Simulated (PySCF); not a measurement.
# C6H9NO2: runs on many settings, part 2 of 3

PySCF 2.14.0. Atoms count from 0.

## (4) J couplings: HF/6-31++G**

The job: settings as JSON, then the geometry in Å.

```
{"job": {"kind": "j", "xc": "HF", "basis": "6-31++G**"}, "charge": 0, "multiplicity": 1}
C      3.785792     1.103052     0.065176
C      2.848460     0.276752     0.504456
N      1.525781     0.323784     0.105841
C      0.564574    -0.540825     0.573421
O      0.817756    -1.416524     1.377506
C     -0.768139    -0.297525     0.008668
C     -1.791064    -1.073764     0.384886
O     -3.068371    -1.028496     0.001383
C     -3.443150    -0.039291    -0.934398
H      3.573534     1.882594    -0.647499
H      4.799186     1.022493     0.408005
H      3.041586    -0.510557     1.217976
H      1.270406     1.037407    -0.561587
H     -0.876191     0.509544    -0.699168
H     -1.619537    -1.868968     1.100260
H     -4.508794    -0.174992    -1.108499
H     -2.899464    -0.162760    -1.875689
H     -3.261124     0.964393    -0.539061
```

With the program's defaults for keys left out, this is: HF/6-31++G** indirect spin-spin coupling, non-relativistic, gas phase.

The program printed:

```text
final grid: 149008 points
cycle   1  E = -436.3951602356  dE =  2.406e+00  |g| = 9.230e-01  |ddm| = 1.157e+01
cycle   2  E = -436.5274993170  dE = -1.323e-01  |g| = 6.694e-01  |ddm| = 7.700e+00
cycle   3  E = -436.6129588192  dE = -8.546e-02  |g| = 1.103e-01  |ddm| = 6.422e+00
cycle   4  E = -436.6168333658  dE = -3.875e-03  |g| = 3.202e-02  |ddm| = 5.015e-01
cycle   5  E = -436.6172055965  dE = -3.722e-04  |g| = 8.576e-03  |ddm| = 2.649e-01
cycle   6  E = -436.6172584963  dE = -5.290e-05  |g| = 4.031e-03  |ddm| = 1.080e-01
cycle   7  E = -436.6172697393  dE = -1.124e-05  |g| = 1.451e-03  |ddm| = 4.905e-02
cycle   8  E = -436.6172712249  dE = -1.486e-06  |g| = 4.523e-04  |ddm| = 1.446e-02
cycle   9  E = -436.6172713701  dE = -1.452e-07  |g| = 1.740e-04  |ddm| = 3.209e-03
cycle  10  E = -436.6172713888  dE = -1.868e-08  |g| = 6.973e-05  |ddm| = 1.674e-03
cycle  11  E = -436.6172713918  dE = -3.004e-09  |g| = 1.949e-05  |ddm| = 4.154e-04
cycle  12  E = -436.6172713920  dE = -2.223e-10  |g| = 6.753e-06  |ddm| = 1.442e-04
converged SCF energy = -436.6172713920

Indirect spin-spin couplings (Hz)
  i      j    bonds     total        FC       PSO       DSO        SD
  0 C    9 H    1    276.462   275.331     0.499     0.632         -
  0 C   10 H    1    287.015   286.060     0.374     0.581         -
  0 C   11 H    2    -92.996   -91.572    -0.877    -0.547         -
  0 C   12 H    3     -2.703    -2.197    -0.471    -0.035         -
  0 C   13 H    5      6.159     6.202     0.074    -0.117         -
  0 C   14 H    6     -7.242    -7.182     0.124    -0.184         -
  0 C   15 H    8     -0.159    -0.115     0.083    -0.127         -
  0 C   16 H    8      0.320     0.344     0.033    -0.057         -
  0 C   17 H    8      0.322     0.346     0.033    -0.057         -
  1 C    9 H    2    -94.184   -92.324    -1.376    -0.484         -
  1 C   10 H    2    -88.189   -86.448    -1.270    -0.471         -
  1 C   11 H    1    291.828   291.095    -0.232     0.965         -
  1 C   12 H    2      1.739     2.536    -0.323    -0.474         -
  1 C   13 H    4     -6.017    -5.915     0.122    -0.223         -
  1 C   14 H    5      6.780     6.860     0.101    -0.181         -
  1 C   16 H    7     -0.370    -0.329     0.046    -0.087         -
  1 C   17 H    7     -0.372    -0.331     0.046    -0.087         -
  2 N    9 H    3     -6.354    -6.472     0.133    -0.015         -
  2 N   10 H    3     -9.485    -9.581    -0.100     0.196         -
  2 N   11 H    2      3.658     3.503     0.097     0.057         -
  2 N   12 H    1   -106.717  -104.130    -2.108    -0.479         -
  2 N   13 H    3     -1.071    -1.056     0.082    -0.098         -
  2 N   14 H    4      1.438     1.409    -0.076     0.105         -
  3 C    9 H    4     -2.708    -2.665     0.186    -0.229         -
  3 C   10 H    4     -1.577    -1.491     0.210    -0.296         -
  3 C   11 H    3      4.268     4.562    -0.417     0.123         -
  3 C   12 H    2      0.925     2.089    -0.842    -0.322         -
  3 C   13 H    2    -13.460   -13.044    -0.437     0.021         -
  3 C   14 H    3     14.648    14.839    -0.391     0.201         -
  3 C   16 H    5     -0.514    -0.528     0.040    -0.026         -
  3 C   17 H    5     -0.517    -0.531     0.040    -0.026         -
  4 O    9 H    5      2.667     2.523    -0.016     0.159         -
  4 O   10 H    5      2.968     2.878    -0.019     0.109         -
  4 O   11 H    4     -1.882    -2.030     0.367    -0.219         -
  4 O   12 H    3      1.604    -0.040     1.221     0.424         -
  4 O   13 H    3     -5.564    -6.338     0.462     0.312         -
  4 O   14 H    4      5.690     5.684     0.213    -0.206         -
  4 O   16 H    6     -0.163    -0.211    -0.048     0.096         -
  4 O   17 H    6     -0.164    -0.213    -0.048     0.096         -
  5 C    9 H    5      7.987     8.007     0.061    -0.082         -
  5 C   10 H    5      8.412     8.481     0.148    -0.218         -
  5 C   11 H    4     -7.932    -7.843     0.173    -0.262         -
  5 C   12 H    3      1.013     0.978    -0.232     0.267         -
  5 C   13 H    1    221.604   219.977     0.509     1.118         -
  5 C   14 H    2    -38.311   -36.979    -1.050    -0.283         -
  5 C   15 H    4     -0.586    -0.374     0.148    -0.359         -
  5 C   16 H    4      1.646     1.631    -0.198     0.214         -
  5 C   17 H    4      1.656     1.640    -0.199     0.214         -
  6 C    9 H    6     -6.415    -6.376     0.088    -0.126         -
  6 C   10 H    6     -6.451    -6.390     0.105    -0.166         -
  6 C   11 H    5      5.917     5.968     0.112    -0.162         -
  6 C   12 H    4     -0.872    -0.930     0.258    -0.200         -
  6 C   13 H    2    -42.853   -41.221    -1.332    -0.300         -
  6 C   14 H    1    253.731   253.213    -0.534     1.053         -
  6 C   15 H    3      9.411     9.799     0.239    -0.627         -
  6 C   16 H    3      0.176     0.414    -0.168    -0.071         -
  6 C   17 H    3      0.163     0.402    -0.169    -0.071         -
  7 O    9 H    7      1.260     1.232    -0.029     0.057         -
  7 O   10 H    7      1.279     1.244    -0.043     0.079         -
  7 O   11 H    6     -1.130    -1.163    -0.059     0.092         -
  7 O   12 H    5      0.200     0.225    -0.103     0.078         -
  7 O   13 H    3      4.542     4.147     0.339     0.055         -
  7 O   14 H    2    -19.839   -20.402     0.449     0.114         -
  7 O   15 H    2     -6.588    -6.116    -0.543     0.072         -
  7 O   16 H    2      0.188     0.585    -0.526     0.129         -
  7 O   17 H    2      0.185     0.581    -0.525     0.129         -
  8 C    9 H    8      0.162     0.176     0.025    -0.039         -
  8 C   11 H    7     -0.214    -0.166     0.101    -0.149         -
  8 C   13 H    4      1.240     1.125    -0.210     0.325         -
  8 C   14 H    3      7.071     7.364     0.346    -0.639         -
  8 C   15 H    1    188.835   187.948     0.210     0.677         -
  8 C   16 H    1    181.410   180.458     0.215     0.737         -
  8 C   17 H    1    181.404   180.452     0.215     0.737         -
  9 H   10 H    2    -54.541   -53.751     2.809    -3.598         -
  9 H   11 H    3     58.182    59.725     1.704    -3.248         -
  9 H   12 H    4      2.320     1.809    -1.123     1.634         -
  9 H   13 H    6     -2.925    -2.981    -0.056     0.112         -
  9 H   14 H    7      3.186     3.409     0.444    -0.667         -
  9 H   16 H    9     -0.165    -0.164    -0.007     0.006         -
  9 H   17 H    9     -0.165    -0.165    -0.008     0.007         -
 10 H   11 H    3     52.538    52.979     0.223    -0.664         -
 10 H   12 H    4      0.610     1.395     1.080    -1.866         -
 10 H   13 H    6     -3.308    -3.051     0.530    -0.787         -
 10 H   14 H    7      3.245     3.460     0.418    -0.633         -
 10 H   16 H    9     -0.296    -0.167     0.248    -0.377         -
 10 H   17 H    9     -0.296    -0.168     0.248    -0.376         -
 11 H   12 H    3     10.064    11.337     2.471    -3.744         -
 11 H   13 H    5      2.439     2.814     0.866    -1.242         -
 11 H   14 H    6     -3.324    -3.203     0.323    -0.444         -
 11 H   15 H    8     -0.262    -0.052     0.461    -0.671         -
 12 H   13 H    4      0.270    -0.685    -1.857     2.812         -
 13 H   14 H    3     30.135    31.569     1.569    -3.003         -
 13 H   15 H    5     -0.383     0.011     0.752    -1.147         -
 13 H   16 H    5     -0.447    -1.099    -1.366     2.018         -
 13 H   17 H    5     -0.451    -1.106    -1.370     2.025         -
 14 H   15 H    4     -1.613    -0.996     1.398    -2.015         -
 14 H   16 H    4     -1.393    -0.706     1.204    -1.891         -
 14 H   17 H    4     -1.389    -0.702     1.206    -1.893         -
 15 H   16 H    2    -27.583   -26.846     1.914    -2.651         -
 15 H   17 H    2    -27.569   -26.832     1.914    -2.652         -
 16 H   17 H    2    -24.632   -24.011     1.834    -2.455         -
```

It took 55 s on 1 thread of AMD EPYC, shared host; peak memory 0.89 GiB.

It converged, yet the result is unsound: the reference is near a triplet instability, so Fermi-contact and spin-dipole terms are unreliable. Its HOMO lies at -8.91 eV, against -6.51 eV in step 3 (PBE0/pcSseg-1), a different level, so the two don't compare directly.

## (5) J couplings: B97-2/6-31++G** in chloroform

Same as in step 4 but for these lines:

```diff
@@ -1,2 +1,2 @@
-{"job": {"kind": "j", "xc": "HF", "basis": "6-31++G**"}, "charge": 0, "multiplicity": 1}
+{"job": {"kind": "j", "xc": "B97-2", "basis": "6-31++G**", "solvent": "chloroform", "grid": 1, "scf": {"aux": "def2-qzvpp-jkfit"}}, "charge": 0, "multiplicity": 1}
 C      3.785792     1.103052     0.065176
```

Method: B97-2/6-31++G** indirect spin-spin coupling, non-relativistic, IEF-PCM chloroform.

The program printed:

```text
final grid: 68808 points
cycle   1  E = -438.9270801235  dE =  1.507e+00  |g| = 9.190e-01  |ddm| = 1.068e+01
cycle   2  E = -438.4526816396  dE =  4.744e-01  |g| = 1.777e+00  |ddm| = 1.902e+01
cycle   3  E = -439.0897837014  dE = -6.371e-01  |g| = 2.280e-01  |ddm| = 1.767e+01
cycle   4  E = -439.1006088129  dE = -1.083e-02  |g| = 7.877e-02  |ddm| = 5.503e-01
cycle   5  E = -439.1018210330  dE = -1.212e-03  |g| = 2.430e-02  |ddm| = 4.669e-01
cycle   6  E = -439.1019538747  dE = -1.328e-04  |g| = 5.563e-03  |ddm| = 5.717e-02
cycle   7  E = -439.1019592089  dE = -5.334e-06  |g| = 2.339e-03  |ddm| = 1.724e-02
cycle   8  E = -439.1019604373  dE = -1.228e-06  |g| = 5.150e-04  |ddm| = 4.425e-03
cycle   9  E = -439.1019604908  dE = -5.348e-08  |g| = 1.951e-04  |ddm| = 2.838e-03
cycle  10  E = -439.1019605003  dE = -9.471e-09  |g| = 3.555e-05  |ddm| = 5.068e-04
cycle  11  E = -439.1019605004  dE = -1.453e-10  |g| = 2.855e-05  |ddm| = 2.217e-04
converged SCF energy = -439.1019605004

Indirect spin-spin couplings (Hz)
  i      j    bonds     total        FC       PSO       DSO        SD
  0 C    9 H    1    160.134   158.915     0.575     0.644         -
  0 C   10 H    1    166.916   165.824     0.490     0.602         -
  0 C   11 H    2      0.655     2.010    -0.812    -0.542         -
  0 C   12 H    3      1.672     2.130    -0.424    -0.034         -
  0 C   14 H    6     -0.286    -0.223     0.121    -0.185         -
  1 C    9 H    2     -4.426    -2.723    -1.223    -0.480         -
  1 C   10 H    2      2.300     3.899    -1.133    -0.466         -
  1 C   11 H    1    177.302   176.361    -0.077     1.017         -
  1 C   12 H    2      2.590     3.397    -0.332    -0.474         -
  2 N    9 H    3     -2.638    -2.760     0.136    -0.015         -
  2 N   10 H    3     -5.176    -5.298    -0.075     0.198         -
  2 N   11 H    2     -2.033    -2.236     0.145     0.058         -
  2 N   12 H    1    -87.690   -85.446    -1.777    -0.467         -
  2 N   13 H    3     -0.321    -0.310     0.086    -0.097         -
  2 N   14 H    4      0.267     0.239    -0.077     0.105         -
  3 C    9 H    4     -0.449    -0.433     0.213    -0.229         -
  3 C   10 H    4      0.495     0.550     0.241    -0.296         -
  3 C   11 H    3      1.832     2.108    -0.401     0.125         -
  3 C   12 H    2      3.630     4.728    -0.782    -0.316         -
  3 C   13 H    2      0.273     0.692    -0.445     0.026         -
  3 C   14 H    3      2.944     3.097    -0.357     0.204         -
  4 O   10 H    5      0.204     0.131    -0.036     0.109         -
  4 O   12 H    3      0.785    -0.754     1.114     0.425         -
  4 O   13 H    3     -0.725    -1.407     0.368     0.314         -
  4 O   14 H    4      0.189     0.244     0.152    -0.208         -
  5 C    9 H    5      0.464     0.483     0.063    -0.081         -
  5 C   10 H    5      0.745     0.809     0.154    -0.218         -
  5 C   11 H    4     -0.401    -0.317     0.180    -0.264         -
  5 C   12 H    3      0.483     0.459    -0.243     0.267         -
  5 C   13 H    1    156.146   154.526     0.499     1.120         -
  5 C   14 H    2      3.801     5.056    -0.977    -0.278         -
  5 C   16 H    4      0.727     0.710    -0.198     0.215         -
  5 C   17 H    4      0.730     0.713    -0.198     0.215         -
  6 C    9 H    6     -0.247    -0.207     0.086    -0.126         -
  6 C   10 H    6     -0.182    -0.119     0.103    -0.166         -
  6 C   12 H    4      0.153     0.098     0.253    -0.199         -
  6 C   13 H    2     -4.245    -2.803    -1.146    -0.295         -
  6 C   14 H    1    186.113   185.395    -0.402     1.121         -
  6 C   15 H    3      8.264     8.644     0.247    -0.627         -
  6 C   16 H    3      1.132     1.358    -0.156    -0.070         -
  6 C   17 H    3      1.126     1.353    -0.157    -0.070         -
  7 O   13 H    3     -1.587    -2.001     0.358     0.056         -
  7 O   14 H    2    -17.669   -18.291     0.506     0.115         -
  7 O   15 H    2    -10.127    -9.701    -0.501     0.075         -
  7 O   16 H    2     -0.662    -0.223    -0.568     0.129         -
  7 O   17 H    2     -0.666    -0.228    -0.568     0.129         -
  8 C   13 H    4      0.531     0.419    -0.212     0.324         -
  8 C   14 H    3      6.592     6.896     0.335    -0.639         -
  8 C   15 H    1    153.445   152.599     0.145     0.701         -
  8 C   16 H    1    146.614   145.708     0.145     0.761         -
  8 C   17 H    1    146.603   145.696     0.146     0.761         -
  9 H   10 H    2     -3.939    -3.180     2.845    -3.604         -
  9 H   11 H    3     12.686    14.183     1.752    -3.249         -
  9 H   12 H    4      0.618     0.125    -1.144     1.637         -
 10 H   11 H    3      8.336     8.759     0.227    -0.650         -
 10 H   12 H    4     -1.002    -0.234     1.102    -1.869         -
 10 H   13 H    6     -0.314    -0.064     0.538    -0.787         -
 10 H   15 H    9     -0.166     0.002     0.356    -0.524         -
 10 H   16 H    9     -0.158    -0.033     0.251    -0.376         -
 10 H   17 H    9     -0.158    -0.033     0.251    -0.376         -
 11 H   12 H    3      8.892    10.176     2.461    -3.745         -
 11 H   13 H    5     -0.304     0.062     0.877    -1.243         -
 11 H   15 H    8     -0.208    -0.002     0.467    -0.672         -
 12 H   13 H    4      0.736    -0.189    -1.893     2.818         -
 12 H   14 H    5     -0.309     0.090     0.912    -1.311         -
 13 H   14 H    3      9.863    11.248     1.620    -3.005         -
 13 H   15 H    5     -0.375     0.009     0.766    -1.150         -
 13 H   16 H    5      0.337    -0.301    -1.384     2.022         -
 13 H   17 H    5      0.338    -0.302    -1.389     2.029         -
 14 H   15 H    4     -0.836    -0.223     1.400    -2.012         -
 14 H   16 H    4     -1.446    -0.768     1.212    -1.890         -
 14 H   17 H    4     -1.446    -0.767     1.213    -1.892         -
 15 H   16 H    2    -12.214   -11.521     1.942    -2.636         -
 15 H   17 H    2    -12.208   -11.514     1.943    -2.637         -
 16 H   17 H    2    -10.627   -10.046     1.856    -2.437         -
```

Wall time 67 s (1 thread of AMD EPYC, shared host); peak memory 1.1 GiB.

The basis is not made for couplings: without tight functions at the nuclei these values are rough.

Key values: J(C6,H14) 186.1 Hz, J(C1,H11) 177.3 Hz, J(C0,H10) 166.9 Hz (means over like pairs).

(Part 2 of 3 ends here.)
